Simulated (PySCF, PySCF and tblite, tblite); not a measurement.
# C₅H₆ClNO: a path driven as rotation about a bond, and NMR exchange

How fast is rotation about a bond in C₅H₆ClNO (`C=CNC(=O)/C=C/Cl`), and when do the exchanging lines merge?

Computed with tblite 0.8.0 (tight binding) and PySCF 2.14.0 (DFT, with response routines of our own); each step states its level. Atoms count from 0 throughout.

## Step 1: The starting structure

14 atoms, charge 0, multiplicity 1; geometry from: force field or distance geometry start.

Bonds of the start (Å): C0–C1 1.32, C0–H8 1.08, C0–H9 1.10, C1–H10 1.09, C1–N2 1.38, C3–C5 1.48, C3–O4 1.23, C5–C6 1.34, C5–H12 1.07, C6–Cl7 1.71, C6–H13 1.08, N2–C3 1.37, N2–H11 1.01.

## Step 2: GFN2-xTB relaxation, start minimum

What the job is given:

```
{"job": {"xc": "GFN2-xTB", "basis": "xTB", "kind": "relax"}, "charge": 0, "multiplicity": 1}
C     -3.005500     0.226500     0.368100
C     -1.798300     0.483000     0.838900
N     -0.654100    -0.036600     0.268800
C      0.607400     0.219400     0.736500
O      0.874500     0.896300     1.731800
C      1.655300    -0.453700    -0.061900
C      2.938100    -0.294700     0.292900
Cl     4.232900    -1.020200    -0.563100
H     -3.179400    -0.391800    -0.504200
H     -3.891200     0.650800     0.862000
H     -1.653200     1.101500     1.727900
H     -0.783900    -0.618700    -0.552200
H      1.373300    -1.048000    -0.905900
H      3.283200     0.285800     1.140800
```

Run with:

```console
$ OMP_NUM_THREADS=1 python ens_run.py task.json out
```

One launch serves the whole session.

Standard output:

```text
step      E/eV     max force
  0    -687.29779    1.537
  1    -687.33139    1.337
  2    -687.35163    0.279
  3    -687.35819    0.216
  4    -687.36223    0.226
  5    -687.36409    0.100
  6    -687.36557    0.120
  7    -687.36628    0.070
  8    -687.36660    0.062
  9    -687.36682    0.049
 10    -687.36706    0.059
 11    -687.36730    0.043
 12    -687.36749    0.035
 13    -687.36762    0.028
 14    -687.36770    0.026
 15    -687.36776    0.022
 16    -687.36780    0.015
 17    -687.36784    0.018
 18    -687.36789    0.020
 19    -687.36795    0.021
 20    -687.36800    0.017
 21    -687.36805    0.022
 22    -687.36810    0.025
 23    -687.36817    0.029
 24    -687.36828    0.038
 25    -687.36841    0.037
 26    -687.36852    0.029
 27    -687.36861    0.027
 28    -687.36867    0.019
 29    -687.36870    0.009
 30    -687.36871    0.006
 31    -687.36871    0.005
 32    -687.36872    0.004
 33    -687.36872    0.003
```

Gain 0.071 eV; displacement 0.04 Å root mean square.

## Step 3: Relaxed scan, rotation

What the job is given:

```
{"job": {"xc": "GFN2-xTB", "basis": "xTB", "coordinate": [["t", [0, 1, 2, 3], 0.25], ["t", [0, 1, 2, 11], 0.25], ["t", [10, 1, 2, 3], 0.25], ["t", [10, 1, 2, 11], 0.25]], "kind": "drive"}, "charge": 0, "multiplicity": 1}
C     -3.019734     0.241907     0.387874
C     -1.796529     0.471588     0.839976
N     -0.651088    -0.042517     0.255277
C      0.608368     0.201725     0.730152
O      0.822458     0.891375     1.705328
C      1.673434    -0.455529    -0.061400
C      2.945366    -0.300071     0.291700
Cl     4.251455    -1.006247    -0.541727
H     -3.202495    -0.371378    -0.478903
H     -3.878498     0.662964     0.874447
H     -1.589126     1.082026     1.706364
H     -0.772591    -0.623824    -0.561941
H      1.390540    -1.051819    -0.915663
H      3.217762     0.299327     1.148975
```

Standard output:

```text
point  coordinate     E/eV
  0     14.500     -687.34025
  1     29.200     -687.26281
  2     44.100     -687.17404
  3     59.200     -687.07559
  4     74.600     -687.00364
  5     90.000     -686.98843
  6    105.300     -687.01373
  7    120.500     -687.07400
  8    135.400     -687.13470
  9    150.400     -687.19193
 10    165.100     -687.22181
 11    180.000     -687.23652
```

The highest point is number 5, 8.1 kcal/mol above the first.

## Step 4: Nudged elastic band, leg 1

The job, as its differences from that of step 3:

```diff
@@ -1,2 +1,2 @@
-{"job": {"xc": "GFN2-xTB", "basis": "xTB", "coordinate": [["t", [0, 1, 2, 3], 0.25], ["t", [0, 1, 2, 11], 0.25], ["t", [10, 1, 2, 3], 0.25], ["t", [10, 1, 2, 11], 0.25]], "kind": "drive"}, "charge": 0, "multiplicity": 1}
+{"job": {"xc": "GFN2-xTB", "basis": "xTB", "kind": "neb"}, "charge": 0, "multiplicity": 1}
 C     -3.019734     0.241907     0.387874
```

Standard output:

```text
image   E - E0 / eV
  0       0.0000
  1       0.0779
  2       0.2610
  3       0.3790
  4       0.2761
  5       0.1669
  6       0.1307
```

The highest point is number 3, 8.7 kcal/mol above the first.

## Step 5: Saddle search, leg 1

What the job is given:

```
{"job": {"xc": "GFN2-xTB", "basis": "xTB", "kind": "saddle"}, "charge": 0, "multiplicity": 1}
C     -2.801095    -0.004996     0.466015
C     -1.839511     0.794898     0.051834
N     -0.625943     0.310747    -0.504825
C      0.478139     0.079105     0.252862
O      0.494212     0.215114     1.458019
C      1.659092    -0.354990    -0.538040
C      2.821422    -0.540056     0.075927
Cl     4.248493    -1.024120    -0.720704
H     -2.713136    -1.075835     0.395823
H     -3.705805     0.385261     0.896117
H     -1.910359     1.874035     0.135839
H     -0.571993     0.230814    -1.508720
H      1.545195    -0.505161    -1.601050
H      2.921290    -0.384816     1.140902
```

Standard output:

```text
step      E/eV     max force
  0    -686.98972   0.0073
  1    -686.99039   0.0724
  2    -686.99017   0.0189
  3    -686.99051   0.0269
  4    -686.99056   0.0089
  5    -686.99056   0.0032
lowest wavenumbers (cm-1): -182.0 48.3 102.6 121.5 174.0 208.3
```

Point group C1; 1 imaginary mode, 182i cm⁻¹, carried by H10, C0, H8, H11. Steps downhill from it reached both ends.

## Step 6: Saddle search, other pyramid

What the job is given:

```
{"job": {"xc": "GFN2-xTB", "basis": "xTB", "kind": "saddle"}, "charge": 0, "multiplicity": 1}
C     -2.784763    -0.026578     0.466603
C     -1.845874     0.799015     0.050334
N     -0.621011     0.346376    -0.507858
C     -0.475493     0.096010    -1.835196
O     -1.369626     0.250449    -2.640069
C      0.882883    -0.382802    -2.200800
C      1.155999    -0.662726    -3.469277
Cl     2.673517    -1.217308    -4.012277
H     -2.666610    -1.094843     0.398846
H     -3.700003     0.338318     0.896409
H     -1.944557     1.875713     0.133295
H      0.150735     0.188087     0.121616
H      1.621274    -0.491660    -1.420754
H      0.406577    -0.548594    -4.239742
```

Standard output:

```text
step      E/eV     max force
  0    -686.98859   0.1868
  1    -686.99046   0.0732
  2    -686.99056   0.0050
  3    -686.99056   0.0022
lowest wavenumbers (cm-1): -182.5 48.2 102.6 121.2 173.8 208.3
```

Point group C1; 1 imaginary mode, 182i cm⁻¹, carried by H10, C0, H8, H11. Steps downhill from it reached both ends.

## Step 7: Shieldings, start: PBE0/pcSseg-1

What the job is given:

```
{"job": {"kind": "nmr", "xc": "PBE0", "basis": "pcSseg-1", "pop": false}, "charge": 0, "multiplicity": 1}
C     -3.019734     0.241907     0.387874
C     -1.796529     0.471588     0.839976
N     -0.651088    -0.042517     0.255277
C      0.608368     0.201725     0.730152
O      0.822458     0.891375     1.705328
C      1.673434    -0.455529    -0.061400
C      2.945366    -0.300071     0.291700
Cl     4.251455    -1.006247    -0.541727
H     -3.202495    -0.371378    -0.478903
H     -3.878498     0.662964     0.874447
H     -1.589126     1.082026     1.706364
H     -0.772591    -0.623824    -0.561941
H      1.390540    -1.051819    -0.915663
H      3.217762     0.299327     1.148975
```

Standard output:

```text
coarse grid: 12928 points
cycle   1  E = -783.5011122851  dE =  1.413e+00  |g| = 8.728e-01  |ddm| = 3.546e+00
cycle   2  E = -782.9391838870  dE =  5.619e-01  |g| = 1.872e+00  |ddm| = 2.738e+00
cycle   3  E = -783.6492596529  dE = -7.101e-01  |g| = 2.017e-01  |ddm| = 2.150e+00
cycle   4  E = -783.6565474189  dE = -7.288e-03  |g| = 9.985e-02  |ddm| = 2.264e-01
cycle   5  E = -783.6586951611  dE = -2.148e-03  |g| = 2.933e-02  |ddm| = 9.145e-02
cycle   6  E = -783.6589012367  dE = -2.061e-04  |g| = 7.985e-03  |ddm| = 2.833e-02
cycle   7  E = -783.6589145251  dE = -1.329e-05  |g| = 2.833e-03  |ddm| = 7.742e-03
cycle   8  E = -783.6589162070  dE = -1.682e-06  |g| = 7.974e-04  |ddm| = 2.816e-03
final grid: 122224 points
cycle   9  E = -783.7143351952  dE = -2.510e-05  |g| = 1.168e-02  |ddm| = 3.148e-02
cycle  10  E = -783.7142672732  dE =  6.792e-05  |g| = 2.207e-02  |ddm| = 2.615e-02
cycle  11  E = -783.7143619785  dE = -9.471e-05  |g| = 2.442e-03  |ddm| = 1.871e-02
cycle  12  E = -783.7143631893  dE = -1.211e-06  |g| = 4.447e-04  |ddm| = 2.226e-03
cycle  13  E = -783.7143632279  dE = -3.858e-08  |g| = 1.690e-04  |ddm| = 5.625e-04
cycle  14  E = -783.7143632343  dE = -6.471e-09  |g| = 5.404e-05  |ddm| = 1.747e-04
cycle  15  E = -783.7143632351  dE = -7.267e-10  |g| = 1.191e-05  |ddm| = 6.326e-05
converged SCF energy = -783.7143632351

GIAO shielding tensors (ppm)
atom      isotropic    diamagn.    paramagn.     s11        s22        s33       span
  0 C       89.852     254.980    -165.128     -6.544    109.958    166.143    172.686
  1 C       50.161     249.890    -199.729    -68.568     62.729    156.323    224.891
  2 N      100.475     330.818    -230.343      1.949    132.114    167.363    165.414
  3 C       25.599     244.876    -219.277    -68.811     52.436     93.174    161.985
  4 O      -48.299     400.918    -449.217   -339.624   -185.294    380.020    719.644
  5 C       55.068     257.192    -202.125    -49.029     86.515    127.716    176.745
  6 C       33.923     249.045    -215.121    -75.124     44.100    132.795    207.919
  7 Cl     725.171    1144.063    -418.892    487.217    780.862    907.434    420.217
  8 H       27.093      31.803      -4.711     24.819     25.343     31.116      6.296
  9 H       27.064      27.743      -0.679     25.265     25.277     30.650      5.385
 10 H       24.266      30.455      -6.189     21.049     23.194     28.554      7.505
 11 H       25.461      37.558     -12.096     20.986     25.972     29.426      8.440
 12 H       25.868      32.563      -6.695     22.496     23.645     31.465      8.969
 13 H       24.073      28.982      -4.909     20.106     23.652     28.460      8.354
```

Run time: 28 s. Hardware: 1 thread of Intel Xeon Platinum 8488C, shared host; peak memory 0.87 GiB.

In short: HOMO -6.89 eV, LUMO -1.70 eV; dipole 2.93 D.

## Step 8: Shieldings, saddle of leg 1: PBE0/pcSseg-1

What the job is given:

```
{"job": {"kind": "nmr", "xc": "PBE0", "basis": "pcSseg-1", "pop": false}, "charge": 0, "multiplicity": 1}
C     -2.784763    -0.026578     0.466603
C     -1.845874     0.799015     0.050334
N     -0.621011     0.346376    -0.507858
C      0.487608     0.133284     0.247948
O      0.512239     0.300163     1.449069
C      1.661411    -0.323654    -0.540408
C      2.808617    -0.568601     0.080802
Cl     4.221995    -1.097110    -0.711859
H     -2.666610    -1.094843     0.398846
H     -3.700003     0.338318     0.896409
H     -1.944557     1.875713     0.133295
H     -0.584304     0.205906    -1.505758
H      1.552577    -0.447444    -1.607354
H      2.902675    -0.440546     1.149929
```

Standard output:

```text
coarse grid: 12928 points
cycle   1  E = -783.4881019829  dE =  1.388e+00  |g| = 8.690e-01  |ddm| = 3.538e+00
cycle   2  E = -782.9025356330  dE =  5.856e-01  |g| = 1.889e+00  |ddm| = 3.033e+00
cycle   3  E = -783.6355209891  dE = -7.330e-01  |g| = 1.967e-01  |ddm| = 2.412e+00
cycle   4  E = -783.6419829922  dE = -6.462e-03  |g| = 1.037e-01  |ddm| = 2.180e-01
cycle   5  E = -783.6441533806  dE = -2.170e-03  |g| = 3.243e-02  |ddm| = 9.456e-02
cycle   6  E = -783.6444051146  dE = -2.517e-04  |g| = 8.354e-03  |ddm| = 3.216e-02
cycle   7  E = -783.6444199919  dE = -1.488e-05  |g| = 3.012e-03  |ddm| = 8.170e-03
cycle   8  E = -783.6444218577  dE = -1.866e-06  |g| = 7.422e-04  |ddm| = 2.594e-03
final grid: 122224 points
cycle   9  E = -783.7001832918  dE = -2.364e-05  |g| = 1.193e-02  |ddm| = 2.921e-02
cycle  10  E = -783.7001149913  dE =  6.830e-05  |g| = 2.230e-02  |ddm| = 2.768e-02
cycle  11  E = -783.7002108284  dE = -9.584e-05  |g| = 2.642e-03  |ddm| = 2.002e-02
cycle  12  E = -783.7002122832  dE = -1.455e-06  |g| = 5.043e-04  |ddm| = 2.427e-03
cycle  13  E = -783.7002123331  dE = -4.999e-08  |g| = 1.911e-04  |ddm| = 5.986e-04
cycle  14  E = -783.7002123419  dE = -8.797e-09  |g| = 4.855e-05  |ddm| = 1.907e-04
cycle  15  E = -783.7002123425  dE = -5.655e-10  |g| = 1.312e-05  |ddm| = 6.034e-05
converged SCF energy = -783.7002123425

GIAO shielding tensors (ppm)
atom      isotropic    diamagn.    paramagn.     s11        s22        s33       span
  0 C       54.259     253.094    -198.834    -65.391     69.703    158.466    223.857
  1 C       45.278     250.984    -205.706    -73.614     79.238    130.210    203.824
  2 N      126.219     330.693    -204.474     43.158    129.271    206.229    163.071
  3 C       22.858     246.058    -223.200    -69.200     45.943     91.831    161.030
  4 O      -48.869     402.962    -451.831   -345.772   -178.147    377.312    723.084
  5 C       54.986     258.076    -203.090    -50.092     85.095    129.955    180.048
  6 C       35.484     249.283    -213.799    -73.252     47.628    132.075    205.327
  7 Cl     734.315    1143.802    -409.487    500.243    782.723    919.979    419.736
  8 H       25.921      31.666      -5.745     21.811     25.593     30.358      8.547
  9 H       25.883      27.762      -1.879     22.962     25.761     28.925      5.963
 10 H       25.142      29.154      -4.013     21.941     26.075     27.408      5.467
 11 H       26.254      35.785      -9.531     20.869     28.014     29.880      9.010
 12 H       25.831      32.368      -6.537     22.252     23.950     31.292      9.040
 13 H       24.171      29.487      -5.316     20.317     23.689     28.508      8.191
```

Run time: 37 s. Hardware: 1 thread of Intel Xeon Platinum 8488C, shared host; peak memory 0.89 GiB.

This run: HOMO -7.62 eV, LUMO -1.31 eV; dipole 3.45 D.

Orbitals, density, ELF and potential are computed afterwards from the orbital file.

Frontier orbitals at PBE0/pcSseg-1, with the share of their density that lies nearest to each atom:

```
orbital  energy (eV)                    lies on
   HOMO        -7.62            O4 74 %; C5 8 %
   LUMO        -1.31  C6 31 %; C5 19 %; C3 14 %
```

ELF in a plane through or near 8 of the atoms.

Ten even steps from '0' (0.00) to '9' (1.00):
```
0000000000000000000000000000
0000000000000000000000000000
0000000000000000000000000000
0000000000012210000000000000
0000000682047763000000000000
0000000997068886003100000000
0001100999058286015225400000
0015620898017672057469910000
0027873545123330378589940000
0038977618583564548579930000
0038857658177573816646600000
0027877325153336858741000000
0015898106980288437741000000
0003676008990499205650000000
0001343008990499201310000000
0000010005960198000000000000
0000000000000001000000000000
0000000000000000000000000000
0000000000000000000000000000
0000000000000000000000000000
```
The map spans 14.0 Å across and 8.3 Å up, centred on the molecule. Atoms in the plane (x, y in Å): C1 (2.0, -0.1), N2 (0.6, -0.6), C3 (-0.4, 0.3), O4 (-0.3, 1.5), C5 (-1.7, -0.4), C6 (-2.8, 0.4), H11 (0.5, -1.6), H13 (-2.8, 1.4).

On the surface of density 0.002 e/bohr³ the electrostatic potential runs from -1.97 V near O4 to 2.19 V near H11.

## Step 9: Shieldings, end: PBE0/pcSseg-1

What the job is given:

```
{"job": {"kind": "nmr", "xc": "PBE0", "basis": "pcSseg-1", "pop": false}, "charge": 0, "multiplicity": 1}
C     -2.555653     0.217325     1.220063
C     -1.955773     0.627949     0.113335
N     -0.610474     0.452825    -0.215110
C      0.355114    -0.160551     0.532701
O      0.169349    -0.653675     1.625202
C      1.680692    -0.164297    -0.137061
C      2.720125    -0.723631     0.472971
Cl     4.286053    -0.790443    -0.193886
H     -2.026580    -0.309026     1.991519
H     -3.603077     0.408232     1.367752
H     -2.499293     1.158140    -0.658288
H     -0.328662     0.826733    -1.108532
H      1.775094     0.288944    -1.112518
H      2.616791    -1.175072     1.449599
```

Standard output:

```text
coarse grid: 12928 points
cycle   1  E = -783.4918374664  dE =  1.413e+00  |g| = 8.797e-01  |ddm| = 3.543e+00
cycle   2  E = -782.8934495062  dE =  5.984e-01  |g| = 1.910e+00  |ddm| = 2.812e+00
cycle   3  E = -783.6457664916  dE = -7.523e-01  |g| = 1.999e-01  |ddm| = 2.220e+00
cycle   4  E = -783.6527891557  dE = -7.023e-03  |g| = 1.012e-01  |ddm| = 2.239e-01
cycle   5  E = -783.6549460507  dE = -2.157e-03  |g| = 3.064e-02  |ddm| = 9.063e-02
cycle   6  E = -783.6551704266  dE = -2.244e-04  |g| = 8.155e-03  |ddm| = 2.946e-02
cycle   7  E = -783.6551847452  dE = -1.432e-05  |g| = 2.805e-03  |ddm| = 8.026e-03
cycle   8  E = -783.6551863890  dE = -1.644e-06  |g| = 7.794e-04  |ddm| = 2.685e-03
final grid: 122224 points
cycle   9  E = -783.7107499740  dE = -2.193e-05  |g| = 1.176e-02  |ddm| = 2.720e-02
cycle  10  E = -783.7106809931  dE =  6.898e-05  |g| = 2.223e-02  |ddm| = 2.610e-02
cycle  11  E = -783.7107769490  dE = -9.596e-05  |g| = 2.512e-03  |ddm| = 1.876e-02
cycle  12  E = -783.7107782579  dE = -1.309e-06  |g| = 4.664e-04  |ddm| = 2.301e-03
cycle  13  E = -783.7107783004  dE = -4.256e-08  |g| = 1.768e-04  |ddm| = 5.648e-04
cycle  14  E = -783.7107783078  dE = -7.379e-09  |g| = 4.887e-05  |ddm| = 1.793e-04
cycle  15  E = -783.7107783084  dE = -5.789e-10  |g| = 1.097e-05  |ddm| = 5.913e-05
converged SCF energy = -783.7107783084

GIAO shielding tensors (ppm)
atom      isotropic    diamagn.    paramagn.     s11        s22        s33       span
  0 C       77.403     254.235    -176.831    -29.075     88.510    172.775    201.851
  1 C       52.769     250.240    -197.471    -58.351     81.010    135.648    193.999
  2 N      108.721     332.915    -224.194     -7.437    158.058    175.542    182.979
  3 C       22.775     246.192    -223.418    -70.248     49.436     89.137    159.385
  4 O      -69.632     402.245    -471.877   -389.974   -187.210    368.289    758.262
  5 C       53.814     258.056    -204.242    -49.682     85.706    125.419    175.101
  6 C       35.023     249.093    -214.070    -73.459     45.767    132.760    206.219
  7 Cl     731.295    1143.959    -412.664    495.186    785.587    913.112    417.927
  8 H       24.711      32.017      -7.306     20.608     24.300     29.223      8.615
  9 H       26.664      27.530      -0.866     24.692     25.806     29.495      4.803
 10 H       25.643      29.122      -3.479     22.324     26.623     27.982      5.658
 11 H       25.825      36.368     -10.543     20.492     27.779     29.204      8.711
 12 H       25.897      32.483      -6.587     22.453     23.813     31.424      8.971
 13 H       24.104      29.409      -5.305     20.090     23.664     28.559      8.470
```

It took 30 s on 1 thread of Intel Xeon Platinum 8488C, shared host; peak memory 0.8 GiB.

This run: HOMO -6.84 eV, LUMO -1.60 eV; dipole 3.34 D.

(Continued in part 2 of 2.)
